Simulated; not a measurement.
# Cs2AgBiBr6: the cost of one run

Program: an electronic-structure code. Level of theory: reference: DFT r2SCAN, plane waves, PAW, scalar-relativistic, no spin polarisation. These are calculated values, not measurements.

1 further run of the same task is left out (it didn't finish).

## 1. The starting structure

The structure is triclinic, space group P1 (No. 1). Conventional cell: a = 8.069 Å, b = 8.096 Å, c = 8.113 Å, α = 60.18°, β = 60.24°, γ = 60.13°. Bi (site symmetry 1) has 6 Br at 2.61 to 3.03 Å as nearest neighbours. Around Ag (site symmetry 1) lie 6 Br at 2.80 to 2.99 Å. Cs (site symmetry 1) is surrounded by 12 Br at 3.74 to 4.38 Å. Cs (site symmetry 1) is surrounded by 12 Br at 3.77 to 4.36 Å. Br (site symmetry 1) is surrounded by 1 Bi at 2.86 Å and 1 Ag at 2.91 Å and 4 Cs at 3.94 to 4.16 Å. Br (site symmetry 1) has 1 Ag at 2.99 Å and 1 Bi at 3.03 Å and 4 Cs at 3.77 to 4.36 Å as nearest neighbours. Br (site symmetry 1) has 1 Ag at 2.80 Å and 1 Bi at 2.92 Å and 3 Cs at 3.74 to 4.09 Å as nearest neighbours. Br (site symmetry 1) has 1 Bi at 2.61 Å and 1 Ag at 2.86 Å as nearest neighbours. Only part of the 10 independent sites is listed.

Coordinates:

```cif
data_structure
_symmetry_space_group_name_H-M 'P 1'
_symmetry_Int_Tables_number 1
_cell_length_a 8.1132
_cell_length_b 8.0963
_cell_length_c 8.0688
_cell_angle_alpha 60.128
_cell_angle_beta 60.243
_cell_angle_gamma 60.175
_cell_volume 376.33
loop_
_atom_site_label
_atom_site_type_symbol
_atom_site_fract_x
_atom_site_fract_y
_atom_site_fract_z
_atom_site_occupancy
Bi1 Bi 0.96704 0.00425 0.02622 1
Ag1 Ag 0.50889 0.49464 0.48804 1
Cs1 Cs 0.25652 0.25365 0.22592 1
Cs2 Cs 0.74708 0.74745 0.72783 1
Br1 Br 0.24572 0.76389 0.24446 1
Br2 Br 0.26934 0.74252 0.76190 1
Br3 Br 0.71775 0.23901 0.76533 1
Br4 Br 0.74696 0.25482 0.22939 1
Br5 Br 0.24951 0.24462 0.73931 1
Br6 Br 0.75973 0.73809 0.24383 1
```

## 2. Reference

File input.yaml:

```yaml
crystal:
  lattice:
    - [-0.02896595, 5.72911004, 5.74466072]
    - [5.71915363, -0.01503814, 5.73073291]
    - [5.70749011, 5.70351871, -0.00337564]
  atoms:
    - { symbol: Bi, position: [0.967038, 0.00425, 0.026216] }
    - { symbol: Ag, position: [0.508887, 0.494643, 0.488041] }
    - { symbol: Cs, position: [0.256517, 0.253652, 0.225915] }
    - { symbol: Cs, position: [0.747083, 0.747454, 0.727834] }
    - { symbol: Br, position: [0.245724, 0.763886, 0.244463] }
    - { symbol: Br, position: [0.269343, 0.742522, 0.7619] }
    - { symbol: Br, position: [0.717747, 0.239006, 0.765331] }
    - { symbol: Br, position: [0.74696, 0.254823, 0.229389] }
    - { symbol: Br, position: [0.249512, 0.24462, 0.739309] }
    - { symbol: Br, position: [0.759732, 0.73809, 0.243834] }
kpoints:
  mp_grid: { grid: [3, 3, 3], shift: [0.0, 0.0, 0.0] }
magnetization:
  spin_polarized: false
scf:
  occupations: { method: fermi_dirac }
hamiltonian:
  pseudopotentials: { kind: paw }
  xc: r2scan
basis:
  ecutwfc: 500
output:
  forces: true
  stress: true
  eigenvalues: true
```

Started as:

```
$ dft run input.yaml --threads 1 --pin off --max-ram 2560MiB --backend cpu --events-out ev --progress --plain --runs-dir out
```

**Question.** How long does this run take on 1 thread of Intel Xeon 6975P-C (Granite Rapids), shared host, and how much memory does it need?

About 43 s, with a peak of 1.6 GiB.
